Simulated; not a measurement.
# Ta2Ti: a trial structure relaxed, part 2 of 2

Where does Ta2Ti go from the start given, cuprite type (Pn-3m, No. 224)?

DFT PBE, scalar-relativistic, plane waves, PAW.

## (4) Relaxing cell and atoms (candidate A)


The input, input.yaml:

```yaml
crystal:
  lattice:
    - [5.3327504272, 0.0, 0.0]
    - [0.0, 5.3327504272, 0.0]
    - [0.0, 0.0, 5.3327504272]
  atoms:
    - { symbol: Ti, position: [0.0, 0.0, 0.0] }
    - { symbol: Ti, position: [0.5, 0.5, 0.5] }
    - { symbol: Ta, position: [0.25, 0.25, 0.25] }
    - { symbol: Ta, position: [0.25, 0.75, 0.75] }
    - { symbol: Ta, position: [0.75, 0.75, 0.25] }
    - { symbol: Ta, position: [0.75, 0.25, 0.75] }
basis:
  ecutwfc: 420
kpoints:
  mp_grid: { grid: [8, 8, 8] }
hamiltonian:
  xc: pbe
scf:
  occupations: { method: gaussian, width: 0.1 }
output:
  forces: true
  stress: true
  eigenvalues: true
relax:
  adjacent_minimum: "off"
  f_tol: 0.01
  max_steps: 80
  cell: { stress_tol: 0.05 }
```

Command:

```
> dft run input.yaml --threads 1 --pin off --max-ram 2560MiB --backend cpu --events-out ev --progress --plain --runs-dir out
```

The log of the run, cut to the lines that bear on the results:

```text
Warning: RAYON_NUM_THREADS=1 ignored (pool sized by the plan → 1); use --threads N
[...]
Pseudopotentials: kind: paw
Pseudopotential: Ti, paw, valence charge 12, recommended cutoff 420 eV (normal), Ti.paw
Pseudopotential: Ta, paw, valence charge 13, recommended cutoff 420 eV (normal), Ta.paw
Functional definition: PBE
[...]
Crystal: 6 atoms, lattice volume = 151.654 Å³
Basis set: ecut = 420 eV, 2945 PW (Γ), exchange–correlation on 72×72×72 points (8 copies of the dense FFT grid, shifted against one another)
Bands: 46, of which v1, the nominal top of the filled ones, is band 38 counted from 1 (37 counted from 0)
Symmetry: 48 space group operations
Space group: Pn-3m (ITA 224), of the structure as read, at distance tolerance 5.3e-5 Å
k-points: 35 of 512
[...]
SCF iter   1: F=—  HF=-44711.958833 eV  |F-HF|=—  |Δ(HF+E_count)|=         —  Δρ=1.65e-2  dr2=9.08e-1  ethr=1.77e-3  ⟨swp⟩=6.0  Hψ=6514  notcnv=0
[...]
        0.000000      -0.001315       0.000000
        0.000000       0.000000      -0.001315
  P = ⅓ Tr σ = -0.0013 GPa (-0.013 kbar)
--- Band table (eV; the first three rows and the last of 35) ---
[...]
--- Relaxed structure (2 steps of the walk, 2 accepted, 1 SCFs on fresh bases) ---
  F+E_penalty+E_count = -44711.83473060 eV   max|allowed force component| = 1.715e-17 eV/Å   (the final SCF, on the basis selected at the relaxed cell)
  cell:  # Å, volume = 151.2761 Å³
    - [5.328317504099169, -6.419766481290786e-35, 1.2839532962581572e-34]
    - [-6.419766481290786e-35, 5.328317504099169, 0.0]
    - [1.2839532962581572e-34, 0.0, 5.328317504099169]
  atoms:
    - { symbol: Ti, position: [-6.269988482149684e-37, -6.520788021435678e-36, -4.138192398218796e-36] }
    - { symbol: Ti, position: [0.5, 0.5, 0.5] }
    - { symbol: Ta, position: [0.25, 0.25, 0.25] }
    - { symbol: Ta, position: [0.25, 0.7499999999999999, 0.7499999999999999] }
    - { symbol: Ta, position: [0.7499999999999999, 0.7499999999999999, 0.25] }
    - { symbol: Ta, position: [0.7499999999999999, 0.25, 0.7499999999999999] }
```

It took 74 s on 1 thread of AMD EPYC 7R43 (Zen 3), shared host; peak memory 0.56 GiB.

Step by step:

| step | energy from step 1 (eV/cell) | largest force component (eV/Å) | pressure (GPa) | volume (Å³) |
| --- | --- | --- | --- | --- |
| 1 | 0.0000 | 0.0000 | -0.19 | 151.65 |
| 2 | -0.0003 | 0.0000 | 0.00 | 151.28 |
| 3 | -0.0002 | 0.0000 | 0.00 | 151.28 |

Step 1 is the start. Step 3 repeats the geometry before it on a plane-wave basis chosen anew for that cell, so its energy need not be comparable with the rows above.

|  | before | after | change |
| --- | --- | --- | --- |
| a (Å) | 5.333 | 5.328 | -0.1 % |
| b (Å) | 5.333 | 5.328 | -0.1 % |
| c (Å) | 5.333 | 5.328 | -0.1 % |
| volume (Å³/atom) | 25.28 | 25.21 | -0.2 % |
| shortest distance (Å) | 2.309 | 2.307 | -0.1 % |
| space group (0.01 Å) | Pn-3m | Pn-3m | same |

Forces and stress were held to the start's 48 operations: a distortion of lower symmetry was not tested.

## (5) Changed: starting moments, spin_polarized true

The input, input.yaml:

```yaml
crystal:
  lattice:
    - [5.3283175041, 0.0, 0.0]
    - [0.0, 5.3283175041, 0.0]
    - [0.0, 0.0, 5.3283175041]
  atoms:
    - { symbol: Ti, position: [0.0, 0.0, 0.0], spin: 0.2 }
    - { symbol: Ti, position: [0.5, 0.5, 0.5], spin: 0.2 }
    - { symbol: Ta, position: [0.25, 0.25, 0.25], spin: 0.2 }
    - { symbol: Ta, position: [0.25, 0.75, 0.75], spin: 0.2 }
    - { symbol: Ta, position: [0.75, 0.75, 0.25], spin: 0.2 }
    - { symbol: Ta, position: [0.75, 0.25, 0.75], spin: 0.2 }
basis:
  ecutwfc: 420
kpoints:
  mp_grid: { grid: [8, 8, 8] }
hamiltonian:
  xc: pbe
scf:
  occupations: { method: gaussian, width: 0.1 }
output:
  forces: true
  eigenvalues: true
  stress: true
magnetization:
  spin_polarized: true
```

Command:

```
> dft run input.yaml --threads 1 --pin off --max-ram 2560MiB --backend cpu --events-out ev --progress --plain --runs-dir out
```

The log of the run, cut to the lines that bear on the results:

```text
Warning: RAYON_NUM_THREADS=1 ignored (pool sized by the plan → 1); use --threads N
[...]
Pseudopotentials: kind: paw
Pseudopotential: Ti, paw, valence charge 12, recommended cutoff 420 eV (normal), Ti.paw
Pseudopotential: Ta, paw, valence charge 13, recommended cutoff 420 eV (normal), Ta.paw
Functional definition: PBE
[...]
Crystal: 6 atoms, lattice volume = 151.276 Å³
Basis set: ecut = 420 eV, 2945 PW (Γ), exchange–correlation on 72×72×72 points (8 copies of the dense FFT grid, shifted against one another)
Bands: 47, of which v1, the nominal top of the filled ones, is band 38 counted from 1 (37 counted from 0)
Symmetry: 48 space group operations
Space group: Pn-3m (ITA 224), of the structure as read, at distance tolerance 5.3e-5 Å
Magnetic group: BNS 224.110 (UNI 1612), of the structure as read, at distance tolerance 5.3e-5 Å
k-points: 35 of 512
[...]
Starting moments: Σ|m| = 1.2 μB on 6 of 6 sites
[...]
WARN: the starting moments were not kept: the SCF closed with an absolute magnetisation of 3.2e-6 μB, where they sum to 1.2 μB in size (6 sites). That is at most 0.1 of that sum. Measured as dr2_m measures the in/out step, that magnetisation stands 5.2e-13 eV from none, at or under the [...]
Spin contamination: 0.0000 ħ² per cell (⟨S²⟩ above its minimum at these occupations)
Per-site moments (μB) at R_I (Å): [(-1.8547115638128938e-8, 0.9517320280833532), (-1.8547115782417516e-8, 0.9517320280833534), (4.142229220184783e-7, 0.9517320280833534), (4.142229220066535e-7, 0.9517320280833532), (4.142229218673603e-7, 0.9517320280833532), (4.1422292202552774e-7, [...]
Free energy (F): -44711.834731 eV
[...]
E sigma→0 (E₀):  -44711.807028 eV
Entropy (-TS):   -0.055405 eV (-9.234 meV/atom)
Fermi energy:    11.123191 eV
[...]
--- Forces (eV/Å), atoms counted from 1 ---
  atom   1  Ti     0.00000000    -0.00000000    -0.00000000
  atom   2  Ti     0.00000000     0.00000000     0.00000000
  atom   3  Ta     0.00000000    -0.00000000     0.00000000
  atom   4  Ta     0.00000000    -0.00000000    -0.00000000
  atom   5  Ta     0.00000000    -0.00000000     0.00000000
  atom   6  Ta     0.00000000    -0.00000000     0.00000000
[...]
--- Stress (GPa, compression-positive) ---
       -0.001317       0.000000       0.000000
       -0.000000      -0.001317       0.000000
        0.000000       0.000000      -0.001317
  P = ⅓ Tr σ = -0.0013 GPa (-0.013 kbar)
--- Band table (eV; the first three rows and the last of 70) ---
[...]
```

It took 65 s on 1 thread of AMD EPYC 7R43 (Zen 3), shared host; peak memory 0.71 GiB.

| run | ending | energy change | pressure (GPa) | gap (eV) | force (eV/Å) | cycles | time |
| --- | --- | --- | --- | --- | --- | --- | --- |
| step 4 | converged | 0 | 0.0 | 0.00 | 0.00 | - | 74 s |
| variant | converged | 0.0 meV/atom | 0.0 | 0.00 | 0.00 | 14 | 65 s |

With the changed spin polarisation the energy stays within 0.5 meV/atom: no moment survives, so both runs end on the same non-magnetic state.

## (6) What came out

This closing draws on all 2 parts.

Formation energies count from the elements, computed with the same settings in runs not shown here.

Rows marked E are candidates relaxed earlier by the same steps.

```
candidate                          start  space group at the end  atoms  volume (Å³/atom)  energy above the lowest (meV/atom)  gap on the mesh (eV)  formation energy (eV/atom)
       E1  marcasite type (Pnnm, No. 58)                    Immm      3             18.12                                 0.0                  0.00                      +0.133
        A  cuprite type (Pn-3m, No. 224)                   Pn-3m      6             25.21                              2621.7                  0.00                      +2.755
```

In words: E1 (Immm) is lowest, 2622 meV/atom under A. Other structures, not tried here, may lie lower. The lowest formation energy here, +0.13 eV/atom, is positive, so the elements lie lower than the structures tried; another structure of the compound can lie lower. Spin-orbit coupling is left out for Ta.
